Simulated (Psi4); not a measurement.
# C4F6 (SMILES FC1=C(F)C(F)(F)C1(F)F) at wB97X/def2-SVP

Aim: the vertical ionisation energy of C4F6 at wB97X/def2-SVP, from 2 runs. 

The calculation is run with Psi4 1.11.

## 1. The structure to begin with

C4F6: 10 atoms, total charge 0, spin state singlet. SMILES: `FC1=C(F)C(F)(F)C1(F)F`. Geometry: relaxed at PBE0-D4/def2-TZVP.

Bond lengths: F1–C2 1.301 Å, C2–C3 1.334 Å, C3–F4 1.301 Å, C3–C5 1.496 Å, C5–F6 1.340 Å, C5–F7 1.340 Å, C2–C8 1.496 Å, C5–C8 1.568 Å, C8–F9 1.340 Å, C8–F10 1.340 Å. Some angles: F1–C2–C3 135.0°, F1–C2–C8 130.6°, C3–C2–C8 94.5°, C2–C3–F4 135.0°, C2–C3–C5 94.5°, F4–C3–C5 130.6°, C3–C5–F6 116.5°, C3–C5–F7 116.5°, C3–C5–C8 85.5°, F6–C5–F7 107.6°.

## 2. The energy at wB97X/def2-SVP

Input file run.py:

```python
import psi4

psi4.set_memory('2200 MB')
psi4.set_num_threads(1)
psi4.set_output_file('run.log', False)

molecule = psi4.geometry("""
F     -0.072120    -2.316230     0.763630
C     -0.087540    -1.109800     0.277030
C     -0.606330    -0.538520    -0.811440
F     -1.305940    -0.957560    -1.825060
C     -0.097240     0.828870    -0.479530
F     -1.021680     1.768480    -0.236800
F      0.801770     1.353470    -1.323900
C      0.512470     0.157580     0.799350
F      0.026610     0.614420     1.961950
F      1.849980     0.199290     0.874760
units angstrom
symmetry c1
no_reorient
no_com
""")

psi4.set_options({
    'basis': 'def2-SVP',
    'puream': True,
    'e_convergence': 1e-09,
    'd_convergence': 1e-08,
    'scf_type': 'pk',
    'dft_radial_points': 99,
    'dft_spherical_points': 590,
})

e_tot, wfn = psi4.energy("WB97X", molecule=molecule, return_wfn=True)
print(f'WB97X energy: {e_tot:.10f} Eh')
```

Command:

```bash
python run.py
```

run.log:

```text
[...]
  Running in c1 symmetry.
[...]
  Nuclear repulsion =  597.085670725321961
[...]
  Multiplicity = 1
[...]
  Nalpha       = 39
  Nbeta        = 39
[...]
    Number of basis functions: 140
[...]
   @RKS iter   1:  -750.55011813842623    4.05633e-02   4.02471e-03 DIIS/ADIIS
[...]
   @RKS iter  11:  -750.66001307997681   -1.30740e-11   4.43313e-09 DIIS
[...]
    Orbital Energies [Eh]
    ---------------------
    Doubly Occupied:
       1A    -24.822635     2A    -24.822455     3A    -24.789875
       4A    -24.789861     5A    -24.789748     6A    -24.789733
       7A    -10.477086     8A    -10.477050     9A    -10.412857
      10A    -10.412110    11A     -1.418246    12A     -1.405006
      13A     -1.403605    14A     -1.394316    15A     -1.343291
      16A     -1.332465    17A     -1.074496    18A     -0.841989
      19A     -0.832292    20A     -0.756554    21A     -0.751581
      22A     -0.732270    23A     -0.722866    24A     -0.692115
      25A     -0.683190    26A     -0.681308    27A     -0.651429
      28A     -0.625103    29A     -0.608595    30A     -0.605244
      31A     -0.595258    32A     -0.577513    33A     -0.558094
      34A     -0.550267    35A     -0.533874    36A     -0.533828
[...]
  @RKS Final Energy:  -750.66001307997681
   => Energetics <=
    Nuclear Repulsion Energy =            597.0856707253219611
    One-Electron Energy =               -2226.8057279647809992
    Two-Electron Energy =                 940.0407313876045237
    DFT Exchange-Correlation Energy =     -60.9806872281223136
    Empirical Dispersion Energy =           0.0000000000000000
    VV10 Nonlocal Energy =                  0.0000000000000000
    Total Energy =                       -750.6600130799768067
[...]
 Multipole Moments:
 ------------------------------------------------------------------------------------
     Multipole            Electronic (a.u.)      Nuclear  (a.u.)        Total (a.u.)
 ------------------------------------------------------------------------------------
 L = 1.  Multiply by 2.5417464519 to convert [e a0] to [Debye]
 Dipole X            :         -1.7737681            1.5793197           -0.1944484
 Dipole Y            :         -4.2141983            3.7522591           -0.4619392
 Dipole Z            :         -1.3661692            1.2163789           -0.1497903
 Magnitude           :                                                    0.5231015
[...]
```

The script printed:

```text
WB97X energy: -750.6600130800 Eh
```

Wall time 48 s (1 thread of AMD EPYC 7R43 (Zen 3), shared host); peak memory 1.5 GiB.

## 3. The doublet cation: energy and gradient at U-wB97X/def2-SVP

Input file input.dat:

```
memory 2.2 GB

molecule {
  1 2
  F     -0.072120    -2.316230     0.763630
  C     -0.087540    -1.109800     0.277030
  C     -0.606330    -0.538520    -0.811440
  F     -1.305940    -0.957560    -1.825060
  C     -0.097240     0.828870    -0.479530
  F     -1.021680     1.768480    -0.236800
  F      0.801770     1.353470    -1.323900
  C      0.512470     0.157580     0.799350
  F      0.026610     0.614420     1.961950
  F      1.849980     0.199290     0.874760
  units angstrom
  symmetry c1
  no_reorient
  no_com
}

set {
  basis def2-SVP
  reference uks
  puream true
  e_convergence 1e-09
  d_convergence 1e-08
  scf_type pk
  dft_radial_points 99
  dft_spherical_points 590
  maxiter 100
}

E, wfn = gradient('wb97x', return_wfn=True)
```

Command:

```bash
psi4 -n 1 input.dat output.dat
```

output.dat (excerpt; [...] marks lines left out):

```text
[...]
  Running in c1 symmetry.
[...]
  Nuclear repulsion =  597.085670725321961
[...]
  Multiplicity = 2
[...]
  Nalpha       = 39
  Nbeta        = 38
[...]
    Number of basis functions: 140
[...]
   @UKS iter   1:  -750.07351440032835    5.17167e-01   4.24595e-03 ADIIS/DIIS
[...]
   @UKS iter  18:  -750.20902784871203   -1.72804e-11   7.84951e-09 DIIS
[...]
   @S^2 Observed:                7.536077930E-01
[...]
  @UKS Final Energy:  -750.20902784871203
   => Energetics <=
    Nuclear Repulsion Energy =            597.0856707253219611
    One-Electron Energy =               -2207.4522603196746786
    Two-Electron Energy =                 920.8216722921334849
    DFT Exchange-Correlation Energy =     -60.6641105464927932
    Empirical Dispersion Energy =           0.0000000000000000
    VV10 Nonlocal Energy =                  0.0000000000000000
    Total Energy =                       -750.2090278487120258
[...]
 Multipole Moments:
[...]
  -Total Gradient:
     Atom            X                  Y                   Z
    ------   -----------------  -----------------  -----------------
       1       -0.002991609898    -0.031782440701     0.007121305369
       2        0.009199889465     0.046756884592    -0.002424838226
       3        0.023516982412     0.030980650286     0.027628409496
       4       -0.017180629776    -0.016149763622    -0.022659226681
       5        0.027661799257    -0.088126701281     0.080050329612
       6       -0.026423362964     0.027750379240    -0.002811875002
       7        0.017726299340     0.017700304726    -0.029129374333
       8       -0.060830759457     0.009317621987    -0.105606818477
       9       -0.007407856414     0.006812217926     0.037081451880
      10        0.036738469339    -0.003237215143     0.010757735671
[...]
```

It took 2.3 min on 1 thread of AMD EPYC 7R43 (Zen 3), shared host; peak memory 1.5 GiB.

## 4. Outcome

At wB97X/def2-SVP:

| quantity | value |
| --- | --- |
| singlet C4F6: total energy | -750.66001 Eh |
| singlet C4F6: dipole moment | 1.33 D |
| singlet C4F6: HOMO energy | -11.26 eV |
| singlet C4F6: LUMO energy | 1.49 eV |
| singlet C4F6: HOMO–LUMO gap | 12.75 eV |
| doublet cation: total energy | -750.20903 Eh |
| doublet cation: HOMO energy (highest over α and β) | -17.61 eV |
| doublet cation: LUMO energy (lowest over α and β) | -12.48 eV |
| doublet cation: ⟨S²⟩ | 0.754 |
| doublet cation: largest force on an atom | 6.285 eV/Å |
| vertical ionisation energy (to the doublet cation) | 12.272 eV |

In words: The vertical ionisation energy comes to 12.27 eV (283 kcal/mol). −ε(HOMO) before ionisation, 11.26 eV, is 1.01 eV below this ionisation energy.
